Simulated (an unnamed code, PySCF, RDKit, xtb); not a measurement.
# C3H4Cu: from the formula to a structure, part 2 of 2

Only the formula C3H4Cu is given (odd number of electrons). Aim: find the structure of lowest free energy at 298.15 K, then its properties.

xtb, the unnamed code and PySCF; isolated molecules. The steps go on from the part before.

## Step 11: c506a at CCSD(T)/def2-SVP

input.yaml

```yaml
crystal:
  periodic: [false, false, false]
  atoms:
    - symbol: C
      position_ang: [-1.870202, 0.713845, -0.378601]
    - symbol: C
      position_ang: [-0.856998, 0.905463, 0.548877]
    - symbol: C
      position_ang: [-1.031109, 1.452456, 1.822783]
    - symbol: Cu
      position_ang: [0.316939, 1.716781, 3.080550]
    - symbol: H
      position_ang: [-1.668903, 0.279781, -1.361319]
    - symbol: H
      position_ang: [-2.903156, 0.993682, -0.149510]
    - symbol: H
      position_ang: [0.151652, 0.598894, 0.243009]
    - symbol: H
      position_ang: [-2.052831, 1.750951, 2.102776]
basis:
  gaussian: {orbitals: def2-SVP}
scf: {omitted_lower_state_checks: [cluster_reference]}
correlation: {method: ccsd_t, frozen_orbitals: {Cu: 5, H: 0, C: 1}}
magnetization: {spin_polarized: true, initial_magnetization: 1}
```

Started as:

```bash
$ dft run input.yaml --threads 2 --pin off --max-ram 4350MiB --events-out events.jsonl --progress --plain --runs-dir runs
```

What it wrote, shortened:

```text
Warning: RAYON_NUM_THREADS=2 ignored (pool sized by the plan → 2); use --threads N
Functional definition: HF
  name "HF"
[...]
993 factors; integrals over basis functions are off by at most 1.3e-3 eV
[...]
mean field -47741.44014713 eV, -1754.4655650967 hartree, gradient 5.6e-6 eV, S^2 0.973585; 9 other end points of the search recorded, 0 dependent functions left out
8 core orbitals not correlated: weight in the atoms' cores, before any rotation towards them, 1.000 or more for the frozen orbitals, at most 0.000 for the correlated occupied ones
reference -47741.44014713 eV, -1754.4655650967 hartree; 18, 17 occupied and 67, 68 virtual orbitals, 993 factors
second order -20.62825793 eV of doubles, -0.00000000 eV of singles
cycle   1  -19.30888616 eV  change     1.3e0 eV  update   1.9e-1
[...]
cycle  19  -20.64399141 eV  change   -8.7e-6 eV  update   1.5e-5
perturbative correction -0.87254689 eV, -0.0320655067 hartree
Total energy: -47762.95668543 eV, -1755.2562832947 hartree
Checks for a lower state left out: cluster_reference
```

It took 48 s on 2 threads of Arm Neoverse V1, shared host; peak memory 0.86 GiB.

## Step 12: Free energies and the winner

Energies in kcal/mol from c158a; G adds the thermal terms to the CCSD(T)/def2-SVP + MP2/def2-TZVPP - MP2/def2-SVP energy. The columns left of the relaxed level are at the tight-binding geometries.

| label | SMILES | spin | GFN2-xTB | HF/STO-3G | r2SCAN-D4/def2-SVP | B3LYP-D3(BJ)/def2-SVP | HF/def2-SVP | MP2/def2-SVP | CCSD(T)/def2-SVP + MP2/def2-TZVPP - MP2/def2-SVP | G | share at equilibrium | T1 |
| --- | --- | --- | --- | --- | --- | --- | --- | --- | --- | --- | --- | --- |
| c158a | [CH2][CH][CH][Cu] ‡ | doublet | 0.0 | 0.0 | 0.0 | 0.0 | 0.0 | 0.0 | 0.0 | 0.0 | 77.2 % | 0.038 |
| c506a | [CH2]/C=[CH]/[Cu] | doublet | 1.2 | -1.1 | 1.2 | 1.1 | 0.6 | 0.9 | 0.6 | 0.7 | 22.8 % | 0.039 |
| c830 | [CuH][C]1[CH][CH2]1 ‡ | doublet | -29.9 | 44.3 | 44.2 | 46.1 | 44.5 | 64.0 | 62.5 | 59.7 | < 0.1 % | 0.050 |

‡ marks the bonded skeleton alone, with all bonds drawn single: no Lewis structure was assigned that passes a check against the bond lengths.

Lowest found: c158a, `[CH2][CH][CH][Cu]` ‡, a doublet of point group Cs. Bond lengths: C1–C2 1.385 Å, C2–C3 1.396 Å, C3–Cu4 1.870 Å, C1–H5 1.092 Å, C1–H6 1.095 Å, C2–H7 1.102 Å, C3–H8 1.098 Å. Angles: C1–C2–C3 126.7°, C2–C3–Cu4 124.1°, C1–C2–H7 116.3°, C3–C2–H7 117.0°, C2–C1–H5 121.7°, C2–C1–H6 120.4°, C2–C3–H8 118.0°, Cu4–C3–H8 117.9°, H5–C1–H6 117.8°.

```xyz
8

C     0.3798    2.8564   -1.5836
C     1.3511    1.8708   -1.5201
C     2.0575    1.4671   -0.3862
Cu    1.8177    2.2045    1.3159
H    -0.1239    3.1074   -2.5199
H     0.0933    3.4114   -0.6838
H     1.5866    1.3556   -2.4652
H     2.8002    0.6669   -0.4999
```

‡ marks the bonded skeleton alone, with all bonds drawn single: no Lewis structure was assigned that passes a check against the bond lengths.

## Step 13: Density, orbitals and dipole (PBE0/def2-TZVPD)

input.yaml

```yaml
crystal:
  periodic: [false, false, false]
  atoms:
    - {symbol: C, position_ang: [0.379785, 2.856351, -1.583624]}
    - {symbol: C, position_ang: [1.351139, 1.870848, -1.520058]}
    - {symbol: C, position_ang: [2.057464, 1.467134, -0.386203]}
    - {symbol: Cu, position_ang: [1.817681, 2.204504, 1.315949]}
    - {symbol: H, position_ang: [-0.123879, 3.107448, -2.519894]}
    - {symbol: H, position_ang: [0.093265, 3.411385, -0.683789]}
    - {symbol: H, position_ang: [1.586605, 1.355602, -2.465180]}
    - {symbol: H, position_ang: [2.800214, 0.666880, -0.499902]}
basis:
  gaussian: {orbitals: def2-TZVPD}
magnetization: {spin_polarized: true, initial_magnetization: 1}
hamiltonian: {xc: {name: PBE0}}
output: {forces: true, orbitals: {seedname: orbitals}}
```

Started as:

```bash
$ dft run input.yaml --threads 2 --pin off --max-ram 4350MiB --events-out events.jsonl --progress --plain --runs-dir runs
```

What it wrote, shortened:

```text
Warning: RAYON_NUM_THREADS=2 ignored (pool sized by the plan → 2); use --threads N
Functional definition: PBE0
  name "PBE0"
[...]
1274 factors; their error is unknown
[...]
mean field -47805.22343961 eV, -1756.8095578613 hartree, gradient 6.7e-5 eV, S^2 0.788945; 0 other end points of the search recorded, 0 dependent functions left out
[...]
reference -47805.22347868 eV, -1756.8095592971 hartree; 26, 25 occupied and 169, 170 virtual orbitals, 1274 factors
Total energy: -47805.22347868 eV, -1756.8095592971 hartree
Atom 0 at     0.379785     2.856351    -1.583624 Å, force     0.108361    -0.103690     0.028424 eV/Å
Atom 1 at     1.351139     1.870848    -1.520058 Å, force    -0.008574     0.001501    -0.025336 eV/Å
Atom 2 at     2.057464     1.467134    -0.386203 Å, force    -0.053098    -0.018088    -0.253538 eV/Å
Atom 3 at     1.817681     2.204504     1.315949 Å, force     0.014803    -0.015540    -0.000989 eV/Å
Atom 4 at    -0.123879     3.107448    -2.519894 Å, force     0.161417    -0.083860     0.288226 eV/Å
Atom 5 at     0.093265     3.411385    -0.683789 Å, force     0.079282    -0.157076    -0.260837 eV/Å
Atom 6 at     1.586605     1.355602    -2.465180 Å, force    -0.074325     0.148620     0.249580 eV/Å
Atom 7 at     2.800214     0.666880    -0.499902 Å, force    -0.227866     0.228133    -0.025530 eV/Å
Dipole moment:    -0.004280     0.143321     0.482958 e Å
```

It took 9.3 s on 2 threads of Arm Neoverse V1, shared host; peak memory 0.58 GiB.

## Step 14: Frequencies after a tight-binding relaxation (GFN2-xTB)

start.xyz

```xyz
8
c158a
C      0.379785     2.856351    -1.583624
C      1.351139     1.870848    -1.520058
C      2.057464     1.467134    -0.386203
Cu     1.817681     2.204504     1.315949
H     -0.123879     3.107448    -2.519894
H      0.093265     3.411385    -0.683789
H      1.586605     1.355602    -2.465180
H      2.800214     0.666880    -0.499902
```

Started as:

```bash
$ xtb start.xyz --gfn 2 --ohess tight --uhf 1
```

What it wrote, shortened:

```text
* xtb version 6.7.1
[...]
          :  # basis functions                  26          :
[...]
          :  # electrons                        27          :
[...]
          :  Hamiltonian                  GFN2-xTB          :
[...]
          :  net charge                          0          :
          :  unpaired electrons                  1          :
[...]
   *** convergence criteria satisfied after 12 iterations ***
[...]
   *** GEOMETRY OPTIMIZATION CONVERGED AFTER 7 ITERATIONS ***
[...]
   *** convergence criteria satisfied after 3 iterations ***
[...]
         ::                     SUMMARY                     ::
         :::::::::::::::::::::::::::::::::::::::::::::::::::::
         :: total energy             -12.205879058720 Eh    ::
         :: gradient norm              0.000076383524 Eh/a0 ::
         :: HOMO-LUMO gap              3.310280426799 eV    ::
         ::.................................................::
         :: SCC energy               -12.354597726217 Eh    ::
         :: -> isotropic ES            0.008744440469 Eh    ::
         :: -> anisotropic ES          0.006751758324 Eh    ::
         :: -> anisotropic XC         -0.000448914079 Eh    ::
         :: -> dispersion             -0.004274922459 Eh    ::
         :: repulsion energy           0.148718667497 Eh    ::
         :: add. restraining           0.000000000000 Eh    ::
         :: total charge              -0.000000000000 e     ::
         :::::::::::::::::::::::::::::::::::::::::::::::::::::
[...]
        14        1.0000           -0.2914909              -7.9319 (HOMO)
        15                         -0.1698405              -4.6216 (LUMO)
[...]
     #   Z          covCN         q      C6AA      α(0)
     1   6          2.842    -0.108    30.727     9.084
     2   6          2.888    -0.026    28.649     8.775
     3   6          2.780    -0.172    32.464     9.332
     4  29          0.868     0.220   147.418    27.754
     5   1          0.926     0.028     2.613     2.528
     6   1          0.926     0.021     2.721     2.580
     7   1          0.925     0.022     2.701     2.570
     8   1          0.925     0.015     2.809     2.621
[...]
          | TOTAL ENERGY              -12.205879058719 Eh   |
          | TOTAL ENTHALPY            -12.145090792000 Eh   |
          | TOTAL FREE ENERGY         -12.179906350490 Eh   |
          | GRADIENT NORM               0.000076493387 Eh/α |
[...]
```

## Step 15: Electronic excitations (TD-CAM-B3LYP/def2-SVPD)

input.py

```python
# C3H4Cu
from pyscf import gto, dft, tdscf

molecule = gto.M(
    atom=[
    ('C', (0.379785, 2.856351, -1.583624)),
    ('C', (1.351139, 1.870848, -1.520058)),
    ('C', (2.057464, 1.467134, -0.386203)),
    ('Cu', (1.817681, 2.204504, 1.315949)),
    ('H', (-0.123879, 3.107448, -2.519894)),
    ('H', (0.093265, 3.411385, -0.683789)),
    ('H', (1.586605, 1.355602, -2.465180)),
    ('H', (2.800214, 0.666880, -0.499902)),
],
    spin=1,
    basis='def2-svpd',
    verbose=3,
    charge=0,
    max_memory=3100,
)

ks = dft.UKS(molecule, xc='cam-b3lyp')
ks = ks.density_fit(auxbasis='def2-universal-jkfit')
ks.grids.level = 2
ks.max_cycle = 100
ks.kernel()
if not ks.converged:
    ks = ks.newton().run(ks.mo_coeff, ks.mo_occ)

e_final = ks.e_tot
print('Final energy', e_final)

td = tdscf.TDA(ks)
td.nstates = 5
td.kernel()
td.analyze()
roots = td.e * 27.211386
osc = td.oscillator_strength()
print('state   eV      nm      f')
for i, (w, f) in enumerate(zip(roots, osc), 1):
    print('%3d %9.4f %8.1f %9.5f' % (i, w, 1239.842 / w, f))
```

Started as:

```bash
$ OMP_NUM_THREADS=2 python input.py
```

What it wrote:

```text
WARN: HOMO -0.15350363307077 >= LUMO -0.153503633070771

converged SCF energy = -1756.87095170398  <S^2> = 0.79477166  2S+1 = 2.0442814
Final energy -1756.8709517039833
```

Time ran out before the run finished.

## Step 16: The cation at the same geometry (PBE0/def2-TZVPD)

input.yaml, as its differences from that of step 13:

```diff
@@ -13,4 +13,3 @@
   gaussian: {orbitals: def2-TZVPD}
-magnetization: {spin_polarized: true, initial_magnetization: 1}
+total_charge: 1
 hamiltonian: {xc: {name: PBE0}}
-output: {forces: true, orbitals: {seedname: orbitals}}
```

Started as:

```bash
$ dft run input.yaml --threads 2 --pin off --max-ram 4350MiB --events-out events.jsonl --progress --plain --runs-dir runs
```

What it wrote:

```text
Warning: RAYON_NUM_THREADS=2 ignored (pool sized by the plan → 2); use --threads N
Functional definition: PBE0
  name "PBE0"
  parameter a = 0.25
  parameter kappa = 0.804
  parameter beta = 0.06672455060314922
  exchange = (1 - a)*pbe_x(kappa = kappa, mu = beta*pi^2/3) + a*exact_x
  correlation = pbe_c(beta = beta)
1274 factors; their error is unknown
mean field evaluation 1: about -47777.6480 eV, gradient 1.4e2 eV
mean field evaluation 2: about -46842.6036 eV, gradient 5.6e2 eV
mean field evaluation 4: about -47793.3329 eV, gradient 6.2e1 eV
mean field evaluation 8: about -47797.9540 eV, gradient 3.0e0 eV
mean field evaluation 16: about -47798.0658 eV, gradient 1.3e-2 eV
mean field -47798.06576310 eV, -1756.5465181011 hartree, gradient 6.8e-5 eV, S^2 0.000000; 0 other end points of the search recorded, 0 dependent functions left out
reference -47798.06579674 eV, -1756.5465193374 hartree; 25, 25 occupied and 170, 170 virtual orbitals, 1274 factors
Total energy: -47798.06579674 eV, -1756.5465193374 hartree
```

It took 3.9 s on 2 threads of Arm Neoverse V1, shared host.

Difference from the parent: 7.16 eV. Only this spin of the product was run; a higher spin can lie lower.

## Step 17: The anion at the same geometry (PBE0/def2-TZVPD)

input.yaml, as its differences from that of step 16:

```diff
@@ -12,4 +12,8 @@
 basis:
-  gaussian: {orbitals: def2-TZVPD}
-total_charge: 1
-hamiltonian: {xc: {name: PBE0}}
+  gaussian:
+    orbitals: def2-TZVPD
+total_charge: -1
+hamiltonian:
+  xc: {name: PBE0}
+scf:
+  lower_state_search: off
```

Started as:

```bash
$ dft run input.yaml --threads 2 --pin off --max-ram 4350MiB --events-out events.jsonl --progress --plain --runs-dir runs
```

What it wrote, shortened:

```text
Warning: RAYON_NUM_THREADS=2 ignored (pool sized by the plan → 2); use --threads N
Functional definition: PBE0
  name "PBE0"
[...]
1274 factors; their error is unknown
[...]
mean field -47805.42487513 eV, -1756.8169604801 hartree, gradient 7.9e-6 eV, S^2 0.000000; 0 other end points of the search recorded, 0 dependent functions left out
reference -47805.42491167 eV, -1756.8169618230 hartree; 26, 26 occupied and 169, 169 virtual orbitals, 1274 factors
Total energy: -47805.42491167 eV, -1756.8169618230 hartree
Checks for a lower state left out: stability, starts, cluster_reference, orbital_swaps, neighbouring_geometries, increment
```

Run time: 2.7 s. Hardware: 2 threads of Arm Neoverse V1, shared host.

Parent less the species with the added electron: 0.20 eV.

## Step 18: The quartet at the same geometry (PBE0/def2-TZVPD)

input.yaml, as its differences from that of step 17:

```diff
@@ -12,8 +12,4 @@
 basis:
-  gaussian:
-    orbitals: def2-TZVPD
-total_charge: -1
-hamiltonian:
-  xc: {name: PBE0}
-scf:
-  lower_state_search: off
+  gaussian: {orbitals: def2-TZVPD}
+magnetization: {spin_polarized: true, initial_magnetization: 3}
+hamiltonian: {xc: {name: PBE0}}
```

Started as:

```bash
$ dft run input.yaml --threads 2 --pin off --max-ram 4350MiB --events-out events.jsonl --progress --plain --runs-dir runs
```

What it wrote:

```text
Warning: RAYON_NUM_THREADS=2 ignored (pool sized by the plan → 2); use --threads N
Functional definition: PBE0
  name "PBE0"
  parameter a = 0.25
  parameter kappa = 0.804
  parameter beta = 0.06672455060314922
  exchange = (1 - a)*pbe_x(kappa = kappa, mu = beta*pi^2/3) + a*exact_x
  correlation = pbe_c(beta = beta)
1274 factors; their error is unknown
mean field evaluation 1: about -47783.4095 eV, gradient 5.4e1 eV
mean field evaluation 2: about -47586.5351 eV, gradient 1.6e2 eV
mean field evaluation 4: about -47801.4263 eV, gradient 2.9e1 eV
mean field evaluation 8: about -47802.9342 eV, gradient 6.2e-1 eV
mean field evaluation 16: about -47803.0448 eV, gradient 8.0e-3 eV
mean field evaluation 32: about -47802.8045 eV, gradient 2.0e0 eV
mean field -47803.04480162 eV, -1756.7294943921 hartree, gradient 5.1e-5 eV, S^2 3.795647; 6 other end points of the search recorded, 0 dependent functions left out
reference -47803.04483937 eV, -1756.7294957791 hartree; 27, 24 occupied and 168, 171 virtual orbitals, 1274 factors
Total energy: -47803.04483937 eV, -1756.7294957791 hartree
```

Run time: 17 s. Hardware: 2 threads of Arm Neoverse V1, shared host; peak memory 0.6 GiB.

It lies 2.18 eV above the doublet.

## Step 19: Outcome

What follows sums up all 2 parts.

| quantity | value |
| --- | --- |
| lowest structure found | [CH2][CH][CH][Cu] ‡, doublet, Cs |
| next finalist | [CH2]/C=[CH]/[Cu], doublet, 0.7 kcal/mol higher in G |
| share at equilibrium, among the finalists | 77.2 % |
| funnel | 42 starts, 23 minima at GFN2-xTB, 5 screening runs, 3 relaxed, 3 ranked |
| harmonic wavenumbers, lowest and highest (B3LYP-D3(BJ)/def2-SVP) | 144 and 3236 cm⁻¹ |
| rotational constants, same geometry | 0.505, 0.09043, 0.0767 cm⁻¹ |
| dipole moment (PBE0/def2-TZVPD) | 2.42 D |
| HOMO energy (highest over α and β) (PBE0/def2-TZVPD) | -5.27 eV |
| LUMO energy (lowest over α and β) (PBE0/def2-TZVPD) | -2.01 eV |
| vertical ionisation energy (to the singlet cation) | 7.16 eV |
| vertical electron affinity | 0.20 eV |
| vertical quartet less doublet | +2.18 eV |

The search ends on `[CH2][CH][CH][Cu]` ‡. The next finalist is drawn with the same bonds. At 0.7 kcal/mol the two aren't resolved. HF/STO-3G, r2SCAN-D4/def2-SVP, B3LYP-D3(BJ)/def2-SVP, HF/def2-SVP and MP2/def2-SVP already put its bonding pattern lowest among the structures in one piece; GFN2-xTB favours the doublet [CuH][C]1[CH][CH2]1 ‡. A large T1 diagnostic among the finalists warns that one reference determinant may not suffice. It concerns: the finalist [CuH][C]1[CH][CH2]1 ‡ (doublet). Lowest found is not proven lowest: the search is finite, and each finalist counts with one conformer. Patterns outside the rules of the enumeration were met only by chance.

‡ marks the bonded skeleton alone, with all bonds drawn single: no Lewis structure was assigned that passes a check against the bond lengths.
